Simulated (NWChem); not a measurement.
# AlSnSiH7 (SMILES [SiH3][AlH][SnH3]): levels of theory compared

Aim: a comparison of 3 runs (HF/STO-3G, HF/3-21G, HF/def2-TZVP) of AlSnSiH7. 

Program for the calculation: NWChem 7.3.0.

## 1. Starting point

AlSnSiH7: 10 atoms, total charge 0, spin state singlet. SMILES: `[SiH3][AlH][SnH3]`. The shape is that of a PBE0-D4/def2-TZVP optimisation.

Bond lengths: Si1–Al2 2.456 Å, Al2–Sn3 2.662 Å, Si1–H4 1.492 Å, Si1–H5 1.489 Å, Si1–H6 1.492 Å, Al2–H7 1.590 Å, Sn3–H8 1.713 Å, Sn3–H9 1.712 Å, Sn3–H10 1.713 Å. Some angles: Si1–Al2–Sn3 119.8°, Si1–Al2–H7 121.6°, Sn3–Al2–H7 118.6°, Al2–Si1–H4 109.8°, Al2–Si1–H5 114.3°, Al2–Si1–H6 109.8°, Al2–Sn3–H8 112.0°, Al2–Sn3–H9 113.4°, Al2–Sn3–H10 111.9°, H4–Si1–H5 107.9°.

## 2. Energy and gradient at HF/STO-3G (run 1)

The input, run.nw:

```
start run
memory 2200 mb
charge 0

geometry units angstroms noautosym nocenter noautoz
 Si   -1.727600    1.016900   -0.987400
 Al    0.630900    0.366100   -0.771800
 Sn    1.403800   -1.143700    1.279600
 H    -2.584500   -0.202700   -1.056000
 H    -2.025800    1.852500   -2.183800
 H    -2.154500    1.780100    0.221500
 H     1.723200    0.824500   -1.833100
 H     2.608000   -0.374300    2.224600
 H     0.128400   -1.541500    2.349800
 H     2.081400   -2.629000    0.759800
end

basis spherical bse
 * library STO-3G
end

scf
 singlet
 rhf
 thresh 1e-08
 maxiter 80
end

task scf gradient
```

On the command line:

```
$ nwchem run.nw > run.out
```

What it wrote:

```text
[...]
  functions       =    52
[...]
  wavefunction    = RHF
[...]
         Total SCF energy =  -6491.998177389453
      One-electron energy =  -9709.004153281470
      Two-electron energy =   2855.343974047863
 Nuclear repulsion energy =    361.662001844154
        Time for solution =      7.5s
[...]
                         RHF ENERGY GRADIENTS
    atom               coordinates                        gradient
                 x          y          z           x          y          z
   1 Si     -3.264691   1.921662  -1.865915   -0.017563   0.006737  -0.004482
   2 Al      1.192228   0.691829  -1.458491    0.006310  -0.010710   0.014235
   3 Sn      2.652797  -2.161280   2.418093   -0.005195   0.005949  -0.007133
   4 H      -4.883997  -0.383047  -1.995551   -0.016426  -0.029418  -0.000648
   5 H      -3.828207   3.500717  -4.126784   -0.004250   0.018299  -0.026961
   6 H      -4.071415   3.363901   0.418574   -0.006524   0.016249   0.028745
   7 H       3.256376   1.558079  -3.464057    0.032467   0.012153  -0.029289
   8 H       4.928405  -0.707324   4.203884    0.019796   0.011828   0.015572
   9 H       0.242641  -2.913013   4.440478   -0.019993  -0.006915   0.017794
  10 H       3.933276  -4.968090   1.435814    0.011379  -0.024172  -0.007832
[...]
```

It took 13 s on 1 thread of Intel Xeon Platinum 8259CL at 2.50GHz (Skylake/Cascade Lake), shared host; peak memory 0.1 GiB.

## 3. Energy and forces at HF/3-21G (run 2)

The input, work.nw:

```
start work
title "AlH7SiSn"
memory total 2200 mb
charge 0

geometry units angstrom noautosym nocenter noautoz
  Si    -1.727600     1.016900    -0.987400
  Al     0.630900     0.366100    -0.771800
  Sn     1.403800    -1.143700     1.279600
  H     -2.584500    -0.202700    -1.056000
  H     -2.025800     1.852500    -2.183800
  H     -2.154500     1.780100     0.221500
  H      1.723200     0.824500    -1.833100
  H      2.608000    -0.374300     2.224600
  H      0.128400    -1.541500     2.349800
  H      2.081400    -2.629000     0.759800
end

basis spherical bse
  Si library 3-21G
  Al library 3-21G
  Sn library 3-21G
  H library 3-21G
end

scf
  singlet
  rhf
  thresh 1e-08
  maxiter 80
  noprint "final vectors analysis"
end

task scf gradient
```

On the command line:

```
$ nwchem work.nw > work.out
```

What it wrote:

```text
[...]
  functions       =    71
[...]
  wavefunction    = RHF
[...]
         Total SCF energy =  -6528.274790577108
      One-electron energy =  -9734.502116371224
      Two-electron energy =   2844.565323949963
 Nuclear repulsion energy =    361.662001844154
        Time for solution =      9.2s
[...]
                         RHF ENERGY GRADIENTS
    atom               coordinates                        gradient
                 x          y          z           x          y          z
   1 Si     -3.264691   1.921662  -1.865915    0.003804  -0.001411   0.000991
   2 Al      1.192228   0.691829  -1.458491    0.000822  -0.002368   0.003285
   3 Sn      2.652797  -2.161280   2.418093   -0.001016   0.001118  -0.001331
   4 H      -4.883997  -0.383047  -1.995551    0.000468   0.000907   0.000154
   5 H      -3.828207   3.500717  -4.126784   -0.000241  -0.000404   0.000706
   6 H      -4.071415   3.363901   0.418574    0.000132  -0.000625  -0.000860
   7 H       3.256376   1.558079  -3.464057   -0.001872  -0.001366   0.002718
   8 H       4.928405  -0.707324   4.203884   -0.006439  -0.005219  -0.004500
   9 H       0.242641  -2.913013   4.440478    0.007738   0.001524  -0.005140
  10 H       3.933276  -4.968090   1.435814   -0.003396   0.007844   0.003977
[...]
```

It took 17 s on 1 thread of Intel Xeon Platinum 8259CL at 2.50GHz (Skylake/Cascade Lake), shared host; peak memory 0.1 GiB.

## 4. Energy and gradient at HF/def2-TZVP (core potential) (run 3)

The input, alh7sisn.xyz:

```xyz
10

Si    -1.727600     1.016900    -0.987400
Al     0.630900     0.366100    -0.771800
Sn     1.403800    -1.143700     1.279600
H     -2.584500    -0.202700    -1.056000
H     -2.025800     1.852500    -2.183800
H     -2.154500     1.780100     0.221500
H      1.723200     0.824500    -1.833100
H      2.608000    -0.374300     2.224600
H      0.128400    -1.541500     2.349800
H      2.081400    -2.629000     0.759800
```

The input, run.py:

```python
from ase.io import read
from ase.calculators.nwchem import NWChem

atoms = read('alh7sisn.xyz')

calc = NWChem(
    label='alh7sisn',
    theory='scf',
    memory='2200 mb',
    basis='def2-TZVP',
    basispar='spherical bse',
    scf={'nopen': '0', 'rhf': None, 'thresh': '1e-08', 'maxiter': '80'},
    **{'ecp bse': {'Sn library': 'def2-TZVP'}},
)
atoms.calc = calc

forces = atoms.get_forces()
e = atoms.get_potential_energy()
print(f"E = {e:.6f} eV")
print("forces (eV/A):")
for s, f in zip(atoms.symbols, forces):
    print(f"{s:2s} {f[0]:10.5f} {f[1]:10.5f} {f[2]:10.5f}")
print("dipole (e A):", atoms.get_dipole_moment().round(4))
```

On the command line:

```
$ export ASE_NWCHEM_COMMAND="nwchem PREFIX.nwi > PREFIX.nwo"
$ python run.py
```

What it wrote:

```text
E = -20361.243728 eV
forces (eV/A):
Si   -0.44624    0.12141   -0.04191
Al    0.21803    0.14969   -0.29809
Sn    0.15540   -0.20343    0.25752
H     0.08932    0.14013   -0.00391
H     0.03188   -0.09724    0.14023
H     0.04314   -0.07384   -0.14054
H    -0.07641   -0.03152    0.07281
H     0.01455    0.01959    0.01502
H    -0.03409    0.00010    0.01234
H     0.00447   -0.02484   -0.01358
dipole (e A): [-0.0129  0.104  -0.1537]
```

The calculator wrote alh7sisn.nwi:

```
title "alh7sisn"

permanent_dir alh7sisn

scratch_dir alh7sisn

start alh7sisn

geometry units angstrom nocenter noautosym noautoz
  Si -1.7276000000000000e+00 1.0168999999999999e+00 -9.8740000000000006e-01
  Al 6.3090000000000002e-01 3.6609999999999998e-01 -7.7180000000000004e-01
  Sn 1.4037999999999999e+00 -1.1436999999999999e+00 1.2796000000000001e+00
  H  -2.5844999999999998e+00 -2.0269999999999999e-01 -1.0560000000000000e+00
  H  -2.0257999999999998e+00 1.8525000000000000e+00 -2.1838000000000002e+00
  H  -2.1545000000000001e+00 1.7801000000000000e+00 2.2150000000000000e-01
  H  1.7232000000000001e+00 8.2450000000000001e-01 -1.8331000000000000e+00
  H  2.6080000000000001e+00 -3.7430000000000002e-01 2.2246000000000001e+00
  H  1.2839999999999999e-01 -1.5415000000000001e+00 2.3498000000000001e+00
  H  2.0813999999999999e+00 -2.6290000000000000e+00 7.5980000000000003e-01
end

memory 2200 mb

basis spherical bse noprint
   * library def2-TZVP
end

scf
  nopen 0
  rhf
  thresh 1e-08
  maxiter 80
end
ecp bse
  Sn library def2-TZVP
end

task scf gradient
```

alh7sisn.nwo:

```text
Northwest Computational Chemistry Package (NWChem) 7.3.0
             --------------------------------------------------------

           Job information
           ---------------

    nwchem branch   = 7.3.0
    use scalapack   = T
    input           = alh7sisn.nwi
    prefix          = alh7sisn.
    data base       = alh7sisn/alh7sisn.db
    status          = startup
    nproc           =        1

           Memory information
           ------------------

    heap     =     72089594 doubles =      550.0 Mbytes
    stack    =     72089599 doubles =      550.0 Mbytes
    global   =    144179200 doubles =     1100.0 Mbytes (distinct from heap & stack)
    total    =    288358393 doubles =     2200.0 Mbytes
    verify   = yes
    hardfail = no

           Directory information
           ---------------------

  0 permanent = alh7sisn
  0 scratch   = alh7sisn

                                NWChem Input Module
                                -------------------

                                     alh7sisn
                                     --------

[... 120 lines left out ...]
 Total energy =    -748.147763
[... 1 line left out ...]
 2-e energy   =     570.716867
[... 8 lines left out ...]
 Convergence threshold     :          1.000E-08
[... 12 lines left out ...]
       Final RHF  results
[... 3 lines left out ...]
      One-electron energy =  -1524.654843193773
[... 1 line left out ...]
 Nuclear repulsion energy =    203.629647871093
[... 46 lines left out ...]
                       ROHF Final Molecular Orbital Analysis
[... 372 lines left out ...]
     1   1 0 0     -0.024377      0.000000     27.731918
[... 8 lines of this table left out ...]
     2   0 0 2    -45.556334      0.000000    277.673869

                              NWChem Gradients Module
                              -----------------------

                                     alh7sisn

  wavefunction    =   RHF

                         RHF ENERGY GRADIENTS

    atom               coordinates                        gradient
                 x          y          z           x          y          z
   1 Si     -3.264691   1.921662  -1.865915    0.008678  -0.002361   0.000815
   2 Al      1.192228   0.691829  -1.458491   -0.004240  -0.002911   0.005797
   3 Sn      2.652797  -2.161280   2.418093   -0.003022   0.003956  -0.005008
[... 6 lines of this table left out ...]
  10 H       3.933276  -4.968090   1.435814   -0.000087   0.000483   0.000264

                 ----------------------------------------
                 |  Time  |  1-e(secs)   |  2-e(secs)   |
                 ----------------------------------------
                 |  CPU   |       0.19   |      52.61   |
                 ----------------------------------------
                 |  WALL  |       0.19   |      52.61   |
                 ----------------------------------------

 Task  times  cpu:      199.7s     wall:      199.7s
 Total times  cpu:      199.8s     wall:      199.8s
```

Wall time 3.4 min (1 thread of Intel Xeon Platinum 8259CL at 2.50GHz (Skylake/Cascade Lake), shared host); peak memory 0.12 GiB.

## 5. The series

```tsv
run	level	core potential	energy (Eh)	dipole moment (D)	HOMO energy (eV)	LUMO energy (eV)	wall time
1	HF/STO-3G	–	-6491.998177	1.18	-6.49	7.47	13 s
2	HF/3-21G	–	-6528.274791	0.83	–	–	17 s
3	HF/def2-TZVP (core potential)	def2-TZVP	-748.261912	0.89	-9.33	0.24	3.4 min
```

## 6. Results

```
                       quantity          value
            run 3: total energy  -748.26191 Eh
           run 3: dipole moment         0.89 D
             run 3: HOMO energy       -9.33 eV
             run 3: LUMO energy        0.24 eV
           run 3: HOMO–LUMO gap        9.57 eV
run 3: largest force on an atom     0.464 eV/Å
```

The dipole moment (its size) runs from 0.83 D (HF/3-21G) to 1.18 D (HF/STO-3G). Some runs of one species differ in core potentials or relativity; totals across that change don't compare. In run 1 the basis is minimal, so the values are rough. In runs 1, 2 relativity is left out where basis or elements ask for it. All runs together took 3.9 min, the longest 3.4 min.
